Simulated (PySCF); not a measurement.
# Ways to converge the SCF of GaSi (quartet), part 4 of 4

PySCF 2.14.0; each run moves one setting of the base script, with the edits that it forces. Earlier steps stand in the parts before.

### 6 Convergence threshold 1e-07 hartree

Run 4 changes convergence threshold: default → 1e-07 hartree.

input.py reads:

```python
from pyscf import gto, scf, mcscf

mol = gto.M(
    atom='Ga 0 0 0; Si 0 0 2.204',
    basis='cc-pvdz',
    charge=0,
    spin=3,
    symmetry=True,
    verbose=4,
)
mf = scf.ROHF(mol)
mf.conv_tol = 1e-07
mf.kernel()
mc = mcscf.CASSCF(mf, 5, 3)
mc.kernel()
mc.analyze()
mf.dip_moment()
print('orbital energies (hartree):', mf.mo_energy[..., max(0, mol.nelec[1]-3):mol.nelec[0]+3].round(4))
```

The run is started by

```console
$ python input.py
```

The log of the run:

```text
PySCF version 2.14.0

[INPUT] verbose = 4
[INPUT] num. atoms = 2
[INPUT] num. electrons = 45
[INPUT] charge = 0
[INPUT] spin (= nelec alpha-beta = 2S) = 3
[INPUT] symmetry True subgroup None
[INPUT] Mole.unit = angstrom
[INPUT] Symbol           X                Y                Z      unit          X                Y                Z       unit  Magmom
[INPUT]  1 Ga     0.000000000000   0.000000000000   0.000000000000 AA    0.000000000000   0.000000000000   0.000000000000 Bohr   0.0
[INPUT]  2 Si     0.000000000000   0.000000000000   2.204000000000 AA    0.000000000000   0.000000000000   4.164956378541 Bohr   0.0

nuclear repulsion = 104.202772023267
point group symmetry = Coov
symmetry origin: [0.         0.         1.29576421]
symmetry axis x: [1. 0. 0.]
symmetry axis y: [0. 1. 0.]
symmetry axis z: [0. 0. 1.]
num. orbitals of irrep A1 = 19
num. orbitals of irrep E1x = 10
num. orbitals of irrep E1y = 10
num. orbitals of irrep E2x = 3
num. orbitals of irrep E2y = 3
number of shells = 11
number of NR pGTOs = 118
number of NR cGTOs = 45
basis = cc-pvdz
ecp = {}

******** <class 'pyscf.scf.hf_symm.SymAdaptedROHF'> ********
method = SymAdaptedROHF
initial guess = minao
damping factor = 0
level_shift factor = 0
DIIS = <class 'pyscf.scf.diis.CDIIS'>
diis_start_cycle = 1
diis_space = 8
diis_damp = 0
SCF conv_tol = 1e-07
SCF conv_tol_grad = None
SCF max_cycles = 50
direct_scf = True
direct_scf_tol = 1e-13
num. doubly occ = 21  num. singly occ = 3
Freeze 0 electrons in irreps []
    45 free electrons in irreps A1 E1x E1y E2x E2y
Set gradient conv threshold to 0.000316228
init E= -2211.58310807269
HOMO (A1) = -0.0739647550833853  LUMO (E1y) = 0.0577433341887058
cycle= 1 E= -2212.06796140101  delta_E= -0.485  |g|= 0.0991  |ddm|= 1.02
HOMO (A1) = -0.15419151807513  LUMO (E1y) = 0.0599102805535557
cycle= 2 E= -2212.08009994811  delta_E= -0.0121  |g|= 0.0431  |ddm|= 0.265
HOMO (E1y) = -0.132745831389908  LUMO (E1y) = 0.0711245342662472
cycle= 3 E= -2212.08137133854  delta_E= -0.00127  |g|= 0.0111  |ddm|= 0.0644
HOMO (E1y) = -0.132721986089327  LUMO (E1y) = 0.0719901894748496
cycle= 4 E= -2212.0816217597  delta_E= -0.00025  |g|= 0.00334  |ddm|= 0.0347
HOMO (E1y) = -0.132025886254155  LUMO (E1y) = 0.0710884817827544
cycle= 5 E= -2212.08164311952  delta_E= -2.14e-05  |g|= 0.00213  |ddm|= 0.00988
HOMO (E1y) = -0.132507668988711  LUMO (E1y) = 0.07111258524194
cycle= 6 E= -2212.08165281948  delta_E= -9.7e-06  |g|= 0.000991  |ddm|= 0.00502
HOMO (E1y) = -0.132520120493194  LUMO (E1y) = 0.0710288471502961
cycle= 7 E= -2212.08166210649  delta_E= -9.29e-06  |g|= 0.000668  |ddm|= 0.00665
HOMO (E1y) = -0.132494641139522  LUMO (E1y) = 0.0709825390025504
cycle= 8 E= -2212.08166853122  delta_E= -6.42e-06  |g|= 0.000353  |ddm|= 0.00783
HOMO (E1y) = -0.132546362892217  LUMO (E1y) = 0.0709321154780549
cycle= 9 E= -2212.08167057158  delta_E= -2.04e-06  |g|= 7.5e-05  |ddm|= 0.00663
HOMO (E1y) = -0.13254790101448  LUMO (E1y) = 0.0709221991643307
cycle= 10 E= -2212.08167061192  delta_E= -4.03e-08  |g|= 2.39e-05  |ddm|= 0.000714
HOMO (E1y) = -0.132542919424648  LUMO (E1y) = 0.0709188185958043
Extra cycle  E= -2212.08167061298  delta_E= -1.06e-09  |g|= 1.21e-05  |ddm|= 8.14e-05
converged SCF energy = -2212.08167061298

******** <class 'pyscf.mcscf.mc1step_symm.SymAdaptedCASSCF'> ********
CAS (3e+0e, 5o), ncore = 21, nvir = 19
max_cycle_macro = 50
max_cycle_micro = 4
conv_tol = 1e-07
conv_tol_grad = None
orbital rotation max_stepsize = 0.02
orbital rotation threshold for CI restart = 0.01
augmented hessian ah_max_cycle = 30
augmented hessian ah_conv_tol = 1e-12
augmented hessian ah_linear dependence = 1e-14
augmented hessian ah_level shift = 1e-08
augmented hessian ah_start_tol = 2.5
augmented hessian ah_start_cycle = 3
augmented hessian ah_grad_trust_region = 3
kf_trust_region = 3
kf_interval = 4
ci_response_space = 4
ci_grad_trust_region = 3
with_dep4 0
natorb = False
canonicalization = True
sorting_mo_energy = False
ao2mo_level = 2
internal_rotation = False
******** <class 'pyscf.fci.direct_spin1_symm.FCISolver'> ********
max. cycles = 50
conv_tol = 1e-08
davidson only = False
linear dependence = 1e-12
level shift = 0.001
max iter space = 12
nroots = 1
pspace_size = 400
spin = None
CI wfn symmetry = None
Symmetries of active orbitals: A1 E1x E1y E1x E1y
Active space CI wfn symmetry = A2
CASCI E = -2212.08345333904  S^2 = 3.7500000
Set conv_tol_grad to 0.000316228
macro iter   1 ( 21 JK    4 micro), CASSCF E = -2212.08575031368  dE = -2.29697464e-03  S^2 = 3.7500000
               |grad[o]|=0.00535  |grad[c]|=0.0034  |ddm|=0.0155  |maxRot[o]|=0.313
macro iter   2 ( 12 JK    4 micro), CASSCF E = -2212.08593597808  dE = -1.85664399e-04  S^2 = 3.7500000
               |grad[o]|=0.00468  |grad[c]|=0.000544  |ddm|=0.0123  |maxRot[o]|=0.0687
macro iter   3 (  9 JK    4 micro), CASSCF E = -2212.08593714061  dE = -1.16253568e-06  S^2 = 3.7500000
               |grad[o]|=0.000532  |grad[c]|=0.000102  |ddm|=0.00263  |maxRot[o]|=0.00324
macro iter   4 (  3 JK    1 micro), CASSCF E = -2212.08593715597  dE = -1.53618203e-08  S^2 = 3.7500000
               |grad[o]|=7.59e-05  |grad[c]|=3.65e-05  |ddm|=0.000187  |maxRot[o]|=0.000228
1-step CASSCF converged in   4 macro ( 45 JK  13 micro) steps
CASSCF canonicalization
Density matrix diagonal elements [1.         0.98849256 0.98849256 0.01150744 0.01150744]
CASSCF energy = -2212.08593715597
CASCI E = -2212.08593715597  E(CI) = -1.66241208084057  S^2 = 3.7500000
Natural occ [1.         0.98912083 0.98912083 0.01087917 0.01087917]
Natural orbital (expansion on meta-Lowdin AOs) in CAS space
               #1        #2        #3        #4        #5
0 Ga 1s         -0.00051   0.00000   0.00000   0.00000   0.00000
0 Ga 2s         -0.00327   0.00000  -0.00000   0.00000  -0.00000
0 Ga 3s          0.01880  -0.00000  -0.00000  -0.00000  -0.00000
0 Ga 4s          0.31104   0.00000  -0.00000   0.00000   0.00000
0 Ga 5s          0.10218   0.00000   0.00000   0.00000   0.00000
0 Ga 2px         0.00000   0.00021  -0.00000   0.00048  -0.00000
0 Ga 2py         0.00000   0.00000   0.00021   0.00000   0.00048
0 Ga 2pz        -0.00057   0.00000  -0.00000   0.00000  -0.00000
0 Ga 3px         0.00000  -0.00353  -0.00000  -0.00429  -0.00000
0 Ga 3py         0.00000  -0.00000  -0.00353  -0.00000  -0.00429
0 Ga 3pz         0.00415  -0.00000  -0.00000  -0.00000  -0.00000
0 Ga 4px         0.00000   0.51767  -0.00000   0.80639   0.00000
0 Ga 4py        -0.00000  -0.00000   0.51767   0.00000   0.80639
0 Ga 4pz        -0.62853   0.00000   0.00000  -0.00000   0.00000
0 Ga 5px        -0.00000  -0.00495  -0.00000   0.01561   0.00000
0 Ga 5py        -0.00000  -0.00000  -0.00495   0.00000   0.01561
0 Ga 5pz         0.05257   0.00000   0.00000   0.00000   0.00000
0 Ga 3dxy       -0.00000   0.00000   0.00000   0.00000   0.00000
0 Ga 3dyz       -0.00000   0.00000  -0.00463   0.00000   0.00108
0 Ga 3dz^2       0.01318   0.00000  -0.00000   0.00000  -0.00000
0 Ga 3dxz        0.00000  -0.00463   0.00000   0.00108  -0.00000
0 Ga 3dx2-y2     0.00000   0.00000   0.00000   0.00000   0.00000
0 Ga 4dxy        0.00000   0.00000   0.00000   0.00000   0.00000
0 Ga 4dyz       -0.00000  -0.00000   0.08049   0.00000   0.16624
0 Ga 4dz^2      -0.04756   0.00000   0.00000   0.00000   0.00000
0 Ga 4dxz       -0.00000   0.08049  -0.00000   0.16624   0.00000
0 Ga 4dx2-y2     0.00000   0.00000   0.00000   0.00000   0.00000
1 Si 1s         -0.00010   0.00000  -0.00000   0.00000  -0.00000
1 Si 2s          0.00140  -0.00000   0.00000  -0.00000   0.00000
1 Si 3s          0.15919  -0.00000  -0.00000  -0.00000  -0.00000
1 Si 4s          0.07421  -0.00000  -0.00000  -0.00000  -0.00000
1 Si 2px        -0.00000  -0.00158   0.00000   0.00085   0.00000
1 Si 2py         0.00000   0.00000  -0.00158   0.00000   0.00085
1 Si 2pz        -0.00112  -0.00000  -0.00000  -0.00000  -0.00000
1 Si 3px         0.00000   0.84743   0.00000  -0.52768  -0.00000
1 Si 3py         0.00000   0.00000   0.84743  -0.00000  -0.52768
1 Si 3pz         0.67661   0.00000   0.00000   0.00000   0.00000
1 Si 4px        -0.00000   0.02772   0.00000   0.13931  -0.00000
1 Si 4py         0.00000   0.00000   0.02772  -0.00000   0.13931
1 Si 4pz        -0.00244   0.00000   0.00000   0.00000   0.00000
1 Si 3dxy        0.00000   0.00000   0.00000   0.00000   0.00000
1 Si 3dyz       -0.00000  -0.00000  -0.08104   0.00000  -0.15487
1 Si 3dz^2      -0.05936  -0.00000  -0.00000  -0.00000  -0.00000
1 Si 3dxz        0.00000  -0.08104  -0.00000  -0.15487   0.00000
1 Si 3dx2-y2    -0.00000   0.00000   0.00000   0.00000   0.00000
<mo_coeff-mcscf|mo_coeff-hf>  1      1        1.00000000
<mo_coeff-mcscf|mo_coeff-hf>  2      2        1.00000000
<mo_coeff-mcscf|mo_coeff-hf>  3      3        1.00000000
<mo_coeff-mcscf|mo_coeff-hf>  4      4        1.00000000
<mo_coeff-mcscf|mo_coeff-hf>  5      5        1.00000000
<mo_coeff-mcscf|mo_coeff-hf>  6      6        1.00000000
<mo_coeff-mcscf|mo_coeff-hf>  7      7        0.99999984
<mo_coeff-mcscf|mo_coeff-hf>  8      8        0.99999989
<mo_coeff-mcscf|mo_coeff-hf>  9      9        0.99999996
<mo_coeff-mcscf|mo_coeff-hf>  10     10       0.99999996
<mo_coeff-mcscf|mo_coeff-hf>  11     11       0.99999979
<mo_coeff-mcscf|mo_coeff-hf>  12     12       0.99999988
<mo_coeff-mcscf|mo_coeff-hf>  13     13       0.99999999
<mo_coeff-mcscf|mo_coeff-hf>  14     14       0.99999999
<mo_coeff-mcscf|mo_coeff-hf>  15     15       0.99999999
<mo_coeff-mcscf|mo_coeff-hf>  16     16       0.99999999
<mo_coeff-mcscf|mo_coeff-hf>  17     17       0.99999973
<mo_coeff-mcscf|mo_coeff-hf>  18     18       0.99999985
<mo_coeff-mcscf|mo_coeff-hf>  19     19       0.99999985
<mo_coeff-mcscf|mo_coeff-hf>  20     20       0.99999570
<mo_coeff-mcscf|mo_coeff-hf>  21     21       0.99942715
<mo_coeff-mcscf|mo_coeff-hf>  22     22       0.99942686
<mo_coeff-mcscf|mo_coeff-hf>  23     23       0.99992783
<mo_coeff-mcscf|mo_coeff-hf>  24     24       0.99992783
<mo_coeff-mcscf|mo_coeff-hf>  25     25       0.89934478
<mo_coeff-mcscf|mo_coeff-hf>  26     26       0.89934478
<mo_coeff-mcscf|mo_coeff-hf>  27     27       0.99999504
<mo_coeff-mcscf|mo_coeff-hf>  28     28       0.99996686
<mo_coeff-mcscf|mo_coeff-hf>  29     29       0.94212346
<mo_coeff-mcscf|mo_coeff-hf>  30     30       0.94212346
<mo_coeff-mcscf|mo_coeff-hf>  31     31       0.99995887
<mo_coeff-mcscf|mo_coeff-hf>  32     32       0.99995921
<mo_coeff-mcscf|mo_coeff-hf>  33     33       0.99995921
<mo_coeff-mcscf|mo_coeff-hf>  34     34       0.99997628
<mo_coeff-mcscf|mo_coeff-hf>  35     35       0.87324382
<mo_coeff-mcscf|mo_coeff-hf>  35     37      -0.42454188
<mo_coeff-mcscf|mo_coeff-hf>  36     36       0.87324382
<mo_coeff-mcscf|mo_coeff-hf>  36     38      -0.42454188
<mo_coeff-mcscf|mo_coeff-hf>  37     35       0.48415751
<mo_coeff-mcscf|mo_coeff-hf>  37     37       0.81097322
<mo_coeff-mcscf|mo_coeff-hf>  38     36       0.48415751
<mo_coeff-mcscf|mo_coeff-hf>  38     38       0.81097322
<mo_coeff-mcscf|mo_coeff-hf>  39     39       0.99998194
<mo_coeff-mcscf|mo_coeff-hf>  40     40       0.99995921
<mo_coeff-mcscf|mo_coeff-hf>  41     41       0.99995921
<mo_coeff-mcscf|mo_coeff-hf>  42     42       0.99999206
<mo_coeff-mcscf|mo_coeff-hf>  43     43       0.99990350
<mo_coeff-mcscf|mo_coeff-hf>  44     44       0.99990350
<mo_coeff-mcscf|mo_coeff-hf>  45     45       0.99999701
** Largest CI components **
  [alpha occ-orbitals] [beta occ-orbitals]            CI coefficient
  [0 1 2]              []                              0.993839812884
  [0 3 4]              []                             -0.103597540685
 ** Mulliken pop on meta-lowdin orthogonal AOs  **
 ** Mulliken pop  **
pop of  0 Ga 1s           2.00000
pop of  0 Ga 2s           1.99997
pop of  0 Ga 3s           1.99926
pop of  0 Ga 4s           1.64549
pop of  0 Ga 5s           0.01167
pop of  0 Ga 2px          2.00000
pop of  0 Ga 2py          2.00000
pop of  0 Ga 2pz          2.00000
pop of  0 Ga 3px          1.99994
pop of  0 Ga 3py          1.99994
pop of  0 Ga 3pz          1.99996
pop of  0 Ga 4px          0.27221
pop of  0 Ga 4py          0.27221
pop of  0 Ga 4pz          0.70435
pop of  0 Ga 5px          0.00005
pop of  0 Ga 5py          0.00005
pop of  0 Ga 5pz          0.00709
pop of  0 Ga 3dxy         1.99993
pop of  0 Ga 3dyz         1.99986
pop of  0 Ga 3dz^2        1.99950
pop of  0 Ga 3dxz         1.99986
pop of  0 Ga 3dx2-y2      1.99993
pop of  0 Ga 4dxy         0.00006
pop of  0 Ga 4dyz         0.00674
pop of  0 Ga 4dz^2        0.00462
pop of  0 Ga 4dxz         0.00674
pop of  0 Ga 4dx2-y2      0.00006
pop of  1 Si 1s           2.00000
pop of  1 Si 2s           1.99997
pop of  1 Si 3s           1.68581
pop of  1 Si 4s           0.00721
pop of  1 Si 2px          1.99999
pop of  1 Si 2py          1.99999
pop of  1 Si 2pz          1.99999
pop of  1 Si 3px          0.71340
pop of  1 Si 3py          0.71340
pop of  1 Si 3pz          0.92457
pop of  1 Si 4px          0.00098
pop of  1 Si 4py          0.00098
pop of  1 Si 4pz          0.00182
pop of  1 Si 3dxy         0.00000
pop of  1 Si 3dyz         0.00683
pop of  1 Si 3dz^2        0.00872
pop of  1 Si 3dxz         0.00683
pop of  1 Si 3dx2-y2      0.00000
 ** Mulliken atomic charges  **
charge of    0Ga =      0.07050
charge of    1Si =     -0.07050
Mulliken spin population analysis on meta-Lowdin AOs:
 ** Mulliken pop on meta-lowdin orthogonal AOs  **
 ** Mulliken pop  **
pop of  0 Ga 1s           0.00000
pop of  0 Ga 2s           0.00001
pop of  0 Ga 3s           0.00035
pop of  0 Ga 4s           0.09675
pop of  0 Ga 5s           0.01044
pop of  0 Ga 2px          0.00000
pop of  0 Ga 2py          0.00000
pop of  0 Ga 2pz          0.00000
pop of  0 Ga 3px          0.00001
pop of  0 Ga 3py          0.00001
pop of  0 Ga 3pz          0.00002
pop of  0 Ga 4px          0.27214
pop of  0 Ga 4py          0.27214
pop of  0 Ga 4pz          0.39504
pop of  0 Ga 5px          0.00003
pop of  0 Ga 5py          0.00003
pop of  0 Ga 5pz          0.00276
pop of  0 Ga 3dxy         0.00000
pop of  0 Ga 3dyz         0.00002
pop of  0 Ga 3dz^2        0.00017
pop of  0 Ga 3dxz         0.00002
pop of  0 Ga 3dx2-y2      0.00000
pop of  0 Ga 4dxy         0.00000
pop of  0 Ga 4dyz         0.00671
pop of  0 Ga 4dz^2        0.00226
pop of  0 Ga 4dxz         0.00671
pop of  0 Ga 4dx2-y2      0.00000
pop of  1 Si 1s           0.00000
pop of  1 Si 2s           0.00000
pop of  1 Si 3s           0.02534
pop of  1 Si 4s           0.00551
pop of  1 Si 2px          0.00000
pop of  1 Si 2py          0.00000
pop of  1 Si 2pz          0.00000
pop of  1 Si 3px          0.71336
pop of  1 Si 3py          0.71336
pop of  1 Si 3pz          0.45780
pop of  1 Si 4px          0.00097
pop of  1 Si 4py          0.00097
pop of  1 Si 4pz          0.00001
pop of  1 Si 3dxy         0.00000
pop of  1 Si 3dyz         0.00676
pop of  1 Si 3dz^2        0.00352
pop of  1 Si 3dxz         0.00676
pop of  1 Si 3dx2-y2      0.00000
 ** Mulliken atomic charges  **
charge of    0Ga =     29.93436
charge of    1Si =     12.06564
spop of 0 Ga 1s         0.00000
spop of 0 Ga 2s         0.00001
spop of 0 Ga 3s         0.00035
spop of 0 Ga 4s         0.09675
spop of 0 Ga 5s         0.01044
spop of 0 Ga 2px        0.00000
spop of 0 Ga 2py        0.00000
spop of 0 Ga 2pz        0.00000
spop of 0 Ga 3px        0.00001
spop of 0 Ga 3py        0.00001
spop of 0 Ga 3pz        0.00002
spop of 0 Ga 4px        0.27214
spop of 0 Ga 4py        0.27214
spop of 0 Ga 4pz        0.39504
spop of 0 Ga 5px        0.00003
spop of 0 Ga 5py        0.00003
spop of 0 Ga 5pz        0.00276
spop of 0 Ga 3dxy       0.00000
spop of 0 Ga 3dyz       0.00002
spop of 0 Ga 3dz^2      0.00017
spop of 0 Ga 3dxz       0.00002
spop of 0 Ga 3dx2-y2    0.00000
spop of 0 Ga 4dxy       0.00000
spop of 0 Ga 4dyz       0.00671
spop of 0 Ga 4dz^2      0.00226
spop of 0 Ga 4dxz       0.00671
spop of 0 Ga 4dx2-y2    0.00000
spop of 1 Si 1s         0.00000
spop of 1 Si 2s         0.00000
spop of 1 Si 3s         0.02534
spop of 1 Si 4s         0.00551
spop of 1 Si 2px        0.00000
spop of 1 Si 2py        0.00000
spop of 1 Si 2pz        0.00000
spop of 1 Si 3px        0.71336
spop of 1 Si 3py        0.71336
spop of 1 Si 3pz        0.45780
spop of 1 Si 4px        0.00097
spop of 1 Si 4py        0.00097
spop of 1 Si 4pz        0.00001
spop of 1 Si 3dxy       0.00000
spop of 1 Si 3dyz       0.00676
spop of 1 Si 3dz^2      0.00352
spop of 1 Si 3dxz       0.00676
spop of 1 Si 3dx2-y2    0.00000
Mulliken atomic spins:
spin of  0Ga =      1.06564
spin of  1Si =      1.93436
Dipole moment(X, Y, Z, Debye):  0.00000,  0.00000, -1.16534
orbital energies (hartree): [-1.2233 -0.6225 -0.3897 -0.1355 -0.1325 -0.1325  0.0709  0.0709  0.1573]
```

Wall time 2 s (1 thread, shared host).

This run: E(SCF) = -2212.081671 Eh (no change), 10 cycles, E(CAS) − E(SCF) = -0.00427 Eh, μ = 1.17 D (of the SCF density).

Natural occupations of the active orbitals: 1.00, 0.99, 0.99, 0.01, 0.01. All lie within 0.1 of a whole number.

### 7 All runs together

The summary covers parts 1 to 4.

```
                                run  E(SCF) (hartree)  from base (eV)   cycles  SCF dipole (D)                 after the SCF
                               base      -2212.081671               0       12            1.17  CASSCF correlation -0.116 eV
convergence threshold 1e-11 hartree      -2212.081671          0.0000       13            1.17  CASSCF correlation -0.116 eV
                       DIIS space 2      -2212.081671          0.0000       23            1.17  CASSCF correlation -0.116 eV
             second-order solver on      -2212.081671          0.0000  3 macro            1.17  CASSCF correlation -0.116 eV
convergence threshold 1e-07 hartree      -2212.081671          0.0000       10            1.17  CASSCF correlation -0.116 eV
```

Wall time on 1 thread, shared host, start-up included: base 2.1 s; convergence threshold 1e-11 hartree 2.1 s; DIIS space 2 2.2 s; second-order solver on 2.2 s; convergence threshold 1e-07 hartree 2 s.

Distance from each run's final energy (log10 hartree) by cycle:

```
                                run  cycle 1  cycle 2  cycle 3  cycle 5  cycle 8  cycle 12
                               base     -1.9     -2.8     -3.5     -4.6     -5.7     < -11
convergence threshold 1e-11 hartree     -1.9     -2.8     -3.5     -4.6     -5.7     -11.0
                       DIIS space 2     -1.9     -2.8     -3.5     -4.5     -5.0      -5.8
             second-order solver on     -4.8     -9.2    < -11     done     done      done
convergence threshold 1e-07 hartree     -1.9     -2.8     -3.5     -4.6     -5.7      done
```

What this shows: No change of the SCF energy comes from convergence threshold 1e-11 hartree or DIIS space 2 or second-order solver on or convergence threshold 1e-07 hartree. The base needs 12 cycles and the run with DIIS space 2 needs 23.
